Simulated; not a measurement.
# Ga2SnSe2: from a guess to a relaxed structure, part 2 of 2

Aim: relax a trial structure of Ga2SnSe2 and see where it ends.

DFT PBE, scalar-relativistic, plane waves, PAW. Earlier steps stand in the parts before.

### Step 4. Final relaxation

The end of the coarse run is made exact in the group found at a tolerance of 0.06 Å and reduced to its primitive cell.

File input.yaml:

```yaml
crystal:
  lattice:
    - [3.9631647486, 0.0, 0.0]
    - [0.0, 3.9631647486, 0.0]
    - [0.0, 0.0, 8.104715727]
  atoms:
    - { symbol: Ga, position: [0.0, 0.0, 0.6616419299] }
    - { symbol: Ga, position: [0.0, 0.0, 0.3383580701] }
    - { symbol: Sn, position: [0.0, 0.0, 0.0] }
    - { symbol: Se, position: [0.5, 0.5, 0.3458209425] }
    - { symbol: Se, position: [0.5, 0.5, 0.6541790575] }
basis:
  ecutwfc: 420
kpoints:
  mp_grid: { grid: [10, 10, 6] }
hamiltonian:
  xc: pbe
scf:
  occupations: { method: gaussian, width: 0.1 }
output:
  forces: true
  stress: true
  eigenvalues: true
relax:
  adjacent_minimum: "off"
  f_tol: 0.01
  max_steps: 80
  cell: { stress_tol: 0.05 }
```

Run with:

```console
> dft run input.yaml --threads 1 --pin off --max-ram 2560MiB --backend cpu --events-out ev --progress --plain --runs-dir out
```

Log:

```text
Warning: RAYON_NUM_THREADS=1 ignored (pool sized by the plan → 1); use --threads N
Engine: dft, x86_64-unknown-linux-gnu
Pseudopotentials: kind: paw
Pseudopotential: Ga, paw, valence charge 13, recommended cutoff 420 eV (normal), Ga.paw
Pseudopotential: Sn, paw, valence charge 14, recommended cutoff 420 eV (normal), Sn.paw
Pseudopotential: Se, paw, valence charge 16, recommended cutoff 420 eV (normal), Se.paw
Functional definition: PBE
  parameter kappa = 0.804
  parameter beta = 0.06672455060314922
  exchange = pbe_x(kappa = kappa, mu = beta*pi^2/3)
  correlation = pbe_c(beta = beta)
Crystal: 5 atoms, lattice volume = 127.298 Å³
Basis set: ecut = 420 eV, 2483 PW (Γ), exchange–correlation on 54×54×120 points (8 copies of the dense FFT grid, shifted against one another)
Bands: 44, of which v1, the nominal top of the filled ones, is band 36 counted from 1 (35 counted from 0)
Symmetry: 16 space group operations
Space group: P4/mmm (ITA 123), of the structure as read, at distance tolerance 5.0e-5 Å
k-points: 84 of 600
Non-local potential: Ga, projectors of the file, l = 0: 2, l = 1: 2, l = 2: 3, l = 3: 1
Non-local potential: Sn, projectors of the file, l = 0: 2, l = 1: 2, l = 2: 2, l = 3: 2
Non-local potential: Se, projectors of the file, l = 0: 2, l = 1: 2, l = 2: 3, l = 3: 1
PAW form: soft (Blöchl's): semilocal exchange-correlation on the pseudo side does not see the compensation charge
PAW one-centre angular grid: Ga, 590 points (default); XC on 64 Gauss nodes
PAW one-centre angular grid: Sn, 590 points (default); XC on 64 Gauss nodes
PAW one-centre angular grid: Se, 590 points (default); XC on 64 Gauss nodes
Initial density: superposition of atomic densities (neutral atoms: chi_scale 0, normalization atom), corrected by the library's trained network
Initial wavefunctions: pseudopotential atomic-orbital guess
Functional: x = pbe(κ = 0.804, μ = 0.2195149727645171), c = pbe(β = 0.06672455060314922)
SCF iter   1: F=—  HF=-24528.489591 eV  |F-HF|=—  |Δ(HF+E_count)|=         —  Δρ=2.25e-3  dr2=2.06e-2  ethr=1.77e-3  ⟨swp⟩=7.0  Hψ=14370  notcnv=0  defer=10
preconditioner: auto → LDOS  [metal: Δε(μ)=0.041 eV  Ē_g=15.472 eV  σ=0.100 eV  W_gap=0.23  n_scr=38 (ndim 8)  ℏωp=23.7 eV  f_vac=0.019  D(μ)=1.66/eV (n_scr^D=2)  β→1.0]
SCF iter   2: F=—  HF=-24528.486556 eV  |F-HF|=—  |Δ(HF+E_count)|=   3.04e-3  Δρ=9.68e-4  dr2=2.97e-3  ethr=2.87e-5  ⟨swp⟩=2.4  Hψ=5552  notcnv=0  defer=14
SCF iter   3: F=—  HF=-24528.486126 eV  |F-HF|=—  |Δ(HF+E_count)|=   4.30e-4  Δρ=6.17e-4  dr2=1.09e-3  ethr=4.12e-6  ⟨swp⟩=2.1  Hψ=5621  notcnv=0  defer=14
SCF iter   4: F=—  HF=-24528.485789 eV  |F-HF|=—  |Δ(HF+E_count)|=   3.36e-4  Δρ=1.82e-4  dr2=1.48e-4  ethr=1.51e-6  ⟨swp⟩=2.0  Hψ=5193  notcnv=0  defer=14
SCF iter   5: F=—  HF=-24528.485757 eV  |F-HF|=—  |Δ(HF+E_count)|=   3.23e-5  Δρ=5.91e-5  dr2=3.87e-6  ethr=2.06e-7  ⟨swp⟩=2.0  Hψ=4120  notcnv=0  defer=14
SCF iter   6: F=—  HF=-24528.485800 eV  |F-HF|=—  |Δ(HF+E_count)|=   4.34e-5  Δρ=1.23e-5  dr2=3.59e-7  ethr=5.38e-9  ⟨swp⟩=2.0  Hψ=5230  notcnv=0  defer=14
SCF iter   7: F=-24528.485800 eV  HF=-24528.485800 eV  |F-HF|=1.66e-8  |Δ(HF+E_count)|=   2.90e-8  Δρ=4.62e-6  dr2=2.99e-8  ethr=1.39e-10  ⟨swp⟩=9.5  Hψ=16958  notcnv=0
SCF 1 converged in 7 iterations: F = -24528.485800 eV  dr2 = 2.99e-8
relax step   1: F+E_penalty+E_count = -24528.48580042 eV  Δ(F+E_penalty+E_count) = +0.000e0 eV  max|allowed force component| = 2.512e-2 eV/Å  Δτ_max = 0.0000 Å  P = -0.505 GPa  Ω = 127.298 Å³  (7 SCF iters, dr2 threshold 1.00e-7 eV, accepted)
Crystal: 5 atoms, lattice volume = 124.863 Å³
Basis set: ecut = 420 eV, 2443 PW (Γ), exchange–correlation on 54×54×120 points (8 copies of the dense FFT grid, shifted against one another)
Initial density: handed on by an earlier stage of this run
Initial wavefunctions: those handed on with the density
iter 1 solved again at ethr=9.69e-6 eV; its pass at ethr=3.10e-3 eV (dr2=6.98e-3 eV) is discarded
SCF iter   1: F=—  HF=-24528.493170 eV  |F-HF|=—  |Δ(HF+E_count)|=         —  Δρ=1.23e-3  dr2=6.70e-3  ethr=9.69e-6  ⟨swp⟩=2.0  Hψ=17243  notcnv=0
preconditioner: auto → LDOS  [metal: Δε(μ)=0.014 eV  Ē_g=15.564 eV  σ=0.100 eV  W_gap=0.08  n_scr=38 (ndim 8)  ℏωp=24.0 eV  f_vac=0.015  D(μ)=1.64/eV (n_scr^D=2)  β→1.0]
SCF iter   2: F=—  HF=-24528.492100 eV  |F-HF|=—  |Δ(HF+E_count)|=   1.07e-3  Δρ=5.47e-4  dr2=7.40e-4  ethr=9.30e-6  ⟨swp⟩=2.0  Hψ=4380  notcnv=0
SCF iter   3: F=—  HF=-24528.491962 eV  |F-HF|=—  |Δ(HF+E_count)|=   1.39e-4  Δρ=2.37e-4  dr2=1.46e-4  ethr=1.03e-6  ⟨swp⟩=2.0  Hψ=6734  notcnv=0
SCF iter   4: F=—  HF=-24528.491940 eV  |F-HF|=—  |Δ(HF+E_count)|=   2.15e-5  Δρ=3.89e-5  dr2=5.89e-6  ethr=2.03e-7  ⟨swp⟩=2.0  Hψ=5444  notcnv=0
SCF iter   5: F=—  HF=-24528.491939 eV  |F-HF|=—  |Δ(HF+E_count)|=   8.18e-7  Δρ=1.83e-5  dr2=4.95e-7  ethr=6.94e-10  ⟨swp⟩=4.4  Hψ=18491  notcnv=0
SCF iter   6: F=-24528.491939 eV  HF=-24528.491939 eV  |F-HF|=3.38e-9  |Δ(HF+E_count)|=   2.89e-7  Δρ=3.49e-6  dr2=2.68e-8  ethr=6.88e-10  ⟨swp⟩=5.0  Hψ=14138  notcnv=0
SCF 2 converged in 6 iterations: F = -24528.491939 eV  dr2 = 2.68e-8
relax step   2: F+E_penalty+E_count = -24528.49193895 eV  Δ(F+E_penalty+E_count) = -6.139e-3 eV  max|allowed force component| = 8.145e-2 eV/Å  Δτ_max = 0.0020 Å  P = +0.178 GPa  Ω = 124.863 Å³  energy of the carried Pulay correction = +3.743e-4 eV  (6 SCF iters, dr2 threshold 5.00e-7 eV, accepted)
Crystal: 5 atoms, lattice volume = 124.952 Å³
iter 1 solved again at ethr=1.72e-6 eV; its pass at ethr=3.10e-3 eV (dr2=1.24e-3 eV) is discarded
SCF iter   1: F=—  HF=-24528.492998 eV  |F-HF|=—  |Δ(HF+E_count)|=         —  Δρ=4.87e-4  dr2=1.21e-3  ethr=1.72e-6  ⟨swp⟩=1.5  Hψ=13266  notcnv=0
preconditioner: auto → LDOS  [metal: Δε(μ)=0.016 eV  Ē_g=15.541 eV  σ=0.100 eV  W_gap=0.09  n_scr=38 (ndim 8)  ℏωp=24.0 eV  f_vac=0.014  D(μ)=1.85/eV (n_scr^D=8)  β→1.0]
SCF iter   2: F=—  HF=-24528.492919 eV  |F-HF|=—  |Δ(HF+E_count)|=   7.96e-5  Δρ=3.46e-4  dr2=4.05e-4  ethr=1.68e-6  ⟨swp⟩=2.0  Hψ=4575  notcnv=0
SCF iter   3: F=—  HF=-24528.492853 eV  |F-HF|=—  |Δ(HF+E_count)|=   6.61e-5  Δρ=9.54e-5  dr2=4.39e-5  ethr=5.62e-7  ⟨swp⟩=2.1  Hψ=4890  notcnv=0
SCF iter   4: F=—  HF=-24528.492845 eV  |F-HF|=—  |Δ(HF+E_count)|=   8.13e-6  Δρ=2.23e-5  dr2=1.76e-6  ethr=6.10e-8  ⟨swp⟩=2.0  Hψ=4217  notcnv=0
SCF iter   5: F=-24528.492844 eV  HF=-24528.492844 eV  |F-HF|=9.64e-8  |Δ(HF+E_count)|=   2.73e-7  Δρ=7.13e-6  dr2=5.49e-8  ethr=5.76e-10  ⟨swp⟩=6.9  Hψ=16311  notcnv=0
SCF 3 converged in 5 iterations: F = -24528.492844 eV  dr2 = 5.49e-8
relax step   3: F+E_penalty+E_count = -24528.49284418 eV  Δ(F+E_penalty+E_count) = -9.052e-4 eV  max|allowed force component| = 4.537e-2 eV/Å  Δτ_max = 0.0056 Å  P = +0.048 GPa  Ω = 124.952 Å³  energy of the carried Pulay correction = +3.605e-4 eV  (5 SCF iters, dr2 threshold 4.15e-7 eV, accepted)
Crystal: 5 atoms, lattice volume = 124.739 Å³
iter 1 solved again at ethr=3.86e-6 eV; its pass at ethr=3.10e-3 eV (dr2=2.78e-3 eV) is discarded
SCF iter   1: F=—  HF=-24528.493805 eV  |F-HF|=—  |Δ(HF+E_count)|=         —  Δρ=7.21e-4  dr2=2.76e-3  ethr=3.86e-6  ⟨swp⟩=1.3  Hψ=13401  notcnv=0
preconditioner: auto → LDOS  [metal: Δε(μ)=0.002 eV  Ē_g=15.541 eV  σ=0.100 eV  W_gap=0.01  n_scr=38 (ndim 8)  ℏωp=24.0 eV  f_vac=0.014  D(μ)=1.93/eV (n_scr^D=8)  β→1.0]
SCF iter   2: F=—  HF=-24528.493661 eV  |F-HF|=—  |Δ(HF+E_count)|=   1.43e-4  Δρ=5.45e-4  dr2=1.01e-3  ethr=3.83e-6  ⟨swp⟩=2.0  Hψ=4608  notcnv=0
SCF iter   3: F=—  HF=-24528.493395 eV  |F-HF|=—  |Δ(HF+E_count)|=   2.67e-4  Δρ=9.52e-5  dr2=5.81e-5  ethr=1.41e-6  ⟨swp⟩=2.0  Hψ=4552  notcnv=0
SCF iter   4: F=—  HF=-24528.493423 eV  |F-HF|=—  |Δ(HF+E_count)|=   2.78e-5  Δρ=2.43e-5  dr2=2.18e-6  ethr=8.07e-8  ⟨swp⟩=2.0  Hψ=4188  notcnv=0
SCF iter   5: F=—  HF=-24528.493422 eV  |F-HF|=—  |Δ(HF+E_count)|=   2.65e-7  Δρ=1.13e-5  dr2=1.24e-7  ethr=1.79e-10  ⟨swp⟩=4.0  Hψ=16401  notcnv=0
SCF iter   6: F=-24528.493422 eV  HF=-24528.493422 eV  |F-HF|=9.45e-9  |Δ(HF+E_count)|=   7.59e-8  Δρ=3.02e-6  dr2=1.33e-8  ethr=1.72e-10  ⟨swp⟩=4.4  Hψ=12481  notcnv=0
SCF 4 converged in 6 iterations: F = -24528.493422 eV  dr2 = 1.33e-8
relax step   4: F+E_penalty+E_count = -24528.49342233 eV  Δ(F+E_penalty+E_count) = -5.782e-4 eV  max|allowed force component| = 1.745e-2 eV/Å  Δτ_max = 0.0091 Å  P = -0.010 GPa  Ω = 124.739 Å³  energy of the carried Pulay correction = +3.936e-4 eV  (6 SCF iters, dr2 threshold 1.29e-7 eV, accepted)
Crystal: 5 atoms, lattice volume = 124.386 Å³
iter 1 solved again at ethr=8.95e-6 eV; its pass at ethr=3.10e-3 eV (dr2=6.44e-3 eV) is discarded
SCF iter   1: F=—  HF=-24528.494688 eV  |F-HF|=—  |Δ(HF+E_count)|=         —  Δρ=1.04e-3  dr2=6.55e-3  ethr=8.95e-6  ⟨swp⟩=1.1  Hψ=13441  notcnv=0
preconditioner: auto → LDOS  [metal: Δε(μ)=0.011 eV  Ē_g=15.548 eV  σ=0.100 eV  W_gap=0.06  n_scr=38 (ndim 8)  ℏωp=24.0 eV  f_vac=0.013  D(μ)=2.04/eV (n_scr^D=8)  β→1.0]
SCF iter   2: F=—  HF=-24528.494314 eV  |F-HF|=—  |Δ(HF+E_count)|=   3.74e-4  Δρ=8.04e-4  dr2=2.23e-3  ethr=8.95e-6  ⟨swp⟩=2.8  Hψ=6455  notcnv=0
SCF iter   3: F=—  HF=-24528.493729 eV  |F-HF|=—  |Δ(HF+E_count)|=   5.85e-4  Δρ=9.89e-5  dr2=7.80e-5  ethr=3.10e-6  ⟨swp⟩=2.1  Hψ=4670  notcnv=0
SCF iter   4: F=—  HF=-24528.493754 eV  |F-HF|=—  |Δ(HF+E_count)|=   2.46e-5  Δρ=3.57e-5  dr2=3.80e-6  ethr=1.08e-7  ⟨swp⟩=2.2  Hψ=4792  notcnv=0
SCF iter   5: F=—  HF=-24528.493757 eV  |F-HF|=—  |Δ(HF+E_count)|=   3.50e-6  Δρ=1.44e-5  dr2=2.35e-7  ethr=5.28e-9  ⟨swp⟩=2.0  Hψ=5435  notcnv=0
SCF iter   6: F=—  HF=-24528.493757 eV  |F-HF|=—  |Δ(HF+E_count)|=   3.26e-8  Δρ=4.66e-6  dr2=3.64e-8  ethr=2.64e-11  ⟨swp⟩=6.6  Hψ=16575  notcnv=0
SCF iter   7: F=-24528.493757 eV  HF=-24528.493757 eV  |F-HF|=2.02e-9  |Δ(HF+E_count)|=   1.26e-8  Δρ=1.60e-6  dr2=4.77e-9  ethr=2.64e-11  ⟨swp⟩=4.2  Hψ=12064  notcnv=0
SCF 5 converged in 7 iterations: F = -24528.493757 eV  dr2 = 4.77e-9
relax step   5: F+E_penalty+E_count = -24528.49375737 eV  Δ(F+E_penalty+E_count) = -3.350e-4 eV  max|allowed force component| = 6.955e-3 eV/Å  Δτ_max = 0.0119 Å  P = -0.001 GPa  Ω = 124.386 Å³  energy of the carried Pulay correction = +4.485e-4 eV  (7 SCF iters, dr2 threshold 1.90e-8 eV, accepted)
Initial wavefunctions: pseudopotential atomic-orbital guess (no wavefunctions were taken with the density)
iter 1 solved again at ethr=1.77e-7 eV; its pass at ethr=3.10e-3 eV (dr2=1.27e-4 eV) is discarded
SCF iter   1: F=—  HF=-24528.493260 eV  |F-HF|=—  |Δ(HF+E_count)|=         —  Δρ=2.28e-5  dr2=1.98e-7  ethr=1.77e-7  ⟨swp⟩=3.0  Hψ=23115  notcnv=0
preconditioner: auto → LDOS  [metal: Δε(μ)=0.008 eV  Ē_g=15.549 eV  σ=0.100 eV  W_gap=0.04  n_scr=38 (ndim 8)  ℏωp=24.0 eV  f_vac=0.013  D(μ)=1.95/eV (n_scr^D=8)  β→1.0]
SCF iter   2: F=—  HF=-24528.493293 eV  |F-HF|=—  |Δ(HF+E_count)|=   3.27e-5  Δρ=1.63e-5  dr2=1.67e-7  ethr=2.76e-10  ⟨swp⟩=2.7  Hψ=7264  notcnv=0
SCF iter   3: F=—  HF=-24528.493293 eV  |F-HF|=—  |Δ(HF+E_count)|=   1.87e-7  Δρ=8.87e-6  dr2=7.33e-8  ethr=2.33e-10  ⟨swp⟩=2.2  Hψ=6749  notcnv=0
SCF iter   4: F=—  HF=-24528.493293 eV  |F-HF|=—  |Δ(HF+E_count)|=   7.13e-8  Δρ=2.38e-6  dr2=6.08e-9  ethr=1.02e-10  ⟨swp⟩=2.0  Hψ=5411  notcnv=0
SCF iter   5: F=—  HF=-24528.493293 eV  |F-HF|=—  |Δ(HF+E_count)|=   6.34e-9  Δρ=4.15e-7  dr2=3.23e-10  ethr=8.45e-12  ⟨swp⟩=2.0  Hψ=6687  notcnv=0
SCF iter   6: F=-24528.493293 eV  HF=-24528.493293 eV  |F-HF|=1.09e-11  |Δ(HF+E_count)|=  1.56e-10  Δρ=6.70e-8  dr2=1.58e-11  ethr=1.00e-12  ⟨swp⟩=3.8  Hψ=15442  notcnv=0
SCF 6 converged in 6 iterations: F = -24528.493293 eV  dr2 = 1.58e-11
relax step   6: F+E_penalty+E_count = -24528.49329286 eV  Δ(F+E_penalty+E_count) = +4.645e-4 eV  max|allowed force component| = 6.933e-3 eV/Å  Δτ_max = 0.0000 Å  P = +0.000 GPa  Ω = 124.386 Å³  stress off target by 2.17e-2 GPa  SCF on the basis re-selected at this cell (its energy is not comparable with the rows above)  (6 SCF iters)
basis re-selected at this cell: Δ(F+E_penalty+E_count) = +4.645e-4 eV, ΔP = +0.001 GPa vs the last step (what re-selecting the basis moved, of the pressure what is left beyond the Pulay correction that the steps carried, after the strain that the cell walked since its last selection, with what the two solves' SCF thresholds leave and, on support functions, any second-order correction that the steps lacked; it is no measure of the basis error at this ecutwfc). This SCF's stress stands 2.17e-2 GPa from its target on what of the cell is left free (relax.cell.stress_tol is 5.00e-2 GPa) and its largest allowed force component is 6.93e-3 eV/Å (relax.f_tol is 1.00e-2 eV/Å): within both
SCF converged after 6 iterations
Free energy (F): -24528.493293 eV
Harris-Foulkes:  -24528.493293 eV  (|F-HF|=1.09e-11)
Internal energy: -24528.483536 eV  (E = F + TS)
E sigma→0 (E₀):  -24528.488414 eV
Entropy (-TS):   -0.009757 eV (-1.951 meV/atom)
Fermi energy:    8.309969 eV
--- Per-component energies (eV) ---
  E_band       = -999.223561
  E_kinetic    = 649.491396
  E_local      = -10697.894931  (includes V_loc(G=0)·N_el)
  E_nonlocal   = -376.119057
  E_hartree    = 5282.049724
  E_xc         = -727.698071
  E_vxc        = -405.936112  (∫ρ·V_xc dr)
  E_paw        = -11932.129913  (= ΣΔE_a)
  E_vpaw       = -732.862577  (= ΣTr[D̂ρ^β])
  E_aug_tail   = -0.001456  (compensation charges beyond the density's cutoff)
  E_ewald      = -6726.181228
  E_smearing   = -0.009757  (= −TS)
  E_closure    = 0.000000  (closes the sum)
  Σ components = -24528.493293   (vs F -24528.493293, Δ=0.00e0)
--- Forces (eV/Å), atoms counted from 1 ---
  atom   1  Ga    -0.00000000     0.00000000     0.00693325
  atom   2  Ga     0.00000000    -0.00000000    -0.00693325
  atom   3  Sn    -0.00000000     0.00000000     0.00000000
  atom   4  Se    -0.00000000     0.00000000    -0.00437282
  atom   5  Se     0.00000000    -0.00000000     0.00437282
  max |Σ_I F_I| component: 1.73e-18 eV/Å
--- Stress (GPa, compression-positive) ---
       -0.010310       0.000000       0.000000
        0.000000      -0.010310      -0.000000
        0.000000      -0.000000       0.021657
  P = ⅓ Tr σ = 0.0003 GPa (0.003 kbar)
--- Band table (eV; the first three rows and the last of 84) ---
  k-point 0: bands = ["-40.0567", "-40.0187", "-40.0040", "-40.0040", "-39.9931", "-39.9931", "-39.8889", "-39.8879", "-39.8874", "-39.8864", "-13.1367", "-13.1043", "-13.0529", "-13.0277", "-13.0277", "-6.8366", "-6.5169", "-6.5115", "-6.5004", "-6.5004", "-6.4959", "-6.4938", "-6.4379", "-6.3760", "-6.3760", "-6.3310", "-4.5503", "0.2631", "3.2512", "4.2812", "4.3580", "4.7698", "4.7698", "6.2662", "6.2662", "7.8712", "10.5965", "10.9613", "10.9613", "11.8432", "11.9752", "13.8729", "14.5567", "14.5567"]
  k-point 1: bands = ["-40.0567", "-40.0187", "-40.0040", "-40.0040", "-39.9931", "-39.9931", "-39.8889", "-39.8879", "-39.8874", "-39.8864", "-13.1367", "-13.1043", "-13.0529", "-13.0277", "-13.0277", "-6.8368", "-6.5169", "-6.5115", "-6.5000", "-6.5000", "-6.4959", "-6.4938", "-6.4367", "-6.3765", "-6.3765", "-6.3285", "-4.5636", "0.3540", "3.2239", "3.5417", "4.7780", "4.7780", "5.1779", "6.2468", "6.2468", "7.8213", "10.1631", "11.0161", "11.0161", "12.0036", "12.2494", "13.6897", "14.5166", "14.5166"]
  k-point 2: bands = ["-40.0567", "-40.0187", "-40.0040", "-40.0040", "-39.9931", "-39.9931", "-39.8889", "-39.8879", "-39.8874", "-39.8864", "-13.1367", "-13.1044", "-13.0528", "-13.0277", "-13.0277", "-6.8374", "-6.5169", "-6.5116", "-6.4990", "-6.4990", "-6.4959", "-6.4938", "-6.4342", "-6.3775", "-6.3775", "-6.3235", "-4.5900", "0.5692", "2.8142", "3.3082", "4.7948", "4.7948", "5.9506", "6.2078", "6.2078", "7.7593", "9.3982", "11.1311", "11.1311", "12.0687", "13.1323", "13.4082", "14.4187", "14.4187"]
  k-point 83: bands = ["-40.0565", "-40.0185", "-40.0041", "-40.0041", "-39.9932", "-39.9932", "-39.8891", "-39.8881", "-39.8868", "-39.8858", "-13.1214", "-13.0905", "-13.0368", "-13.0360", "-13.0360", "-6.8751", "-6.6441", "-6.6081", "-6.5097", "-6.5097", "-6.4722", "-6.4573", "-6.3840", "-6.3840", "-6.3245", "-5.2344", "-3.5560", "1.7594", "2.0939", "2.6240", "2.6240", "4.0377", "4.0377", "4.2778", "6.2979", "7.1269", "8.1119", "8.1119", "8.7052", "12.3538", "12.3538", "14.1632", "15.5126", "15.5126"]
--- Relaxed structure (5 steps of the walk, 5 accepted, 1 SCFs on fresh bases) ---
  F+E_penalty+E_count = -24528.49329286 eV   max|allowed force component| = 6.933e-3 eV/Å   (the final SCF, on the basis selected at the relaxed cell)
  cell:  # Å, volume = 124.3862 Å³
    - [3.9181068199138283, 6.448581538432954e-34, -9.862543764655418e-34]
    - [1.8966416289508688e-34, 3.9181068199138283, 3.082042647045162e-35]
    - [-1.551462734030129e-33, 6.302811287775905e-35, 8.102510190514035]
  atoms:
    - { symbol: Ga, position: [9.058952970209e-35, 6.19444050831681e-34, 0.6608993559956613] }
    - { symbol: Ga, position: [-2.1920863734210064e-34, 6.19444050831681e-34, 0.33910064400433887] }
    - { symbol: Sn, position: [1.4256015639194956e-35, 2.4054900135263123e-34, -4.414549861734045e-20] }
    - { symbol: Se, position: [0.5, 0.5, 0.34248193789850356] }
    - { symbol: Se, position: [0.5, 0.5, 0.6575180621014964] }
```

Run time: 5.8 min. Hardware: 1 thread of AMD EPYC (Zen 3), shared host; peak memory 0.67 GiB.

Step by step:

```
step  E - E(step 1) (eV/cell)  largest force component (eV/Å)  pressure (GPa)  volume (Å³)
   1                   0.0000                          0.0251           -0.51       127.30
   2                  -0.0061                          0.0815            0.18       124.86
   3                  -0.0070                          0.0454            0.05       124.95
   4                  -0.0076                          0.0175           -0.01       124.74
   5                  -0.0080                          0.0070            0.00       124.39
   6                  -0.0075                          0.0069            0.00       124.39
```

Step 1 is the start. Step 6 repeats the geometry before it on a plane-wave basis chosen anew for that cell, so its energy need not be comparable with the rows above.

|  | before | after | change |
| --- | --- | --- | --- |
| a (Å) | 3.963 | 3.918 | -1.1 % |
| b (Å) | 3.963 | 3.918 | -1.1 % |
| c (Å) | 8.105 | 8.103 | 0.0 % |
| volume (Å³/atom) | 25.46 | 24.88 | -2.3 % |
| shortest distance (Å) | 2.499 | 2.553 | +2.1 % |
| space group (0.01 Å) | P4/mmm | P4/mmm | same |

The run keeps the 16 symmetry operations of the start, so it could not have lowered the symmetry.

### Step 5. Results

What follows sums up all 2 parts. Changes of volume or cell count from the first structure of part 1.

| quantity | value |
| --- | --- |
| symmetry at the end (tolerance 0.05 Å) | space group P4/mmm (No. 123) |
| conventional cell | a = 3.918 Å, b = 3.918 Å, c = 8.103 Å, α = 90.00°, β = 90.00°, γ = 90.00° |
| volume | 24.88 Å³/atom |
| energy over the elements, grey Sn | -0.02 eV/atom |
| gap on the mesh | none (metal) |

In words: The space group P4/mmm (No. 123) is kept, and the volume per atom shrinks by 15.2 % from the first guess. The formation energy of this structure is too near zero to say whether it is bound against the elements. No finished test with a distortion of lower symmetry is shown, so the end may be a saddle point.
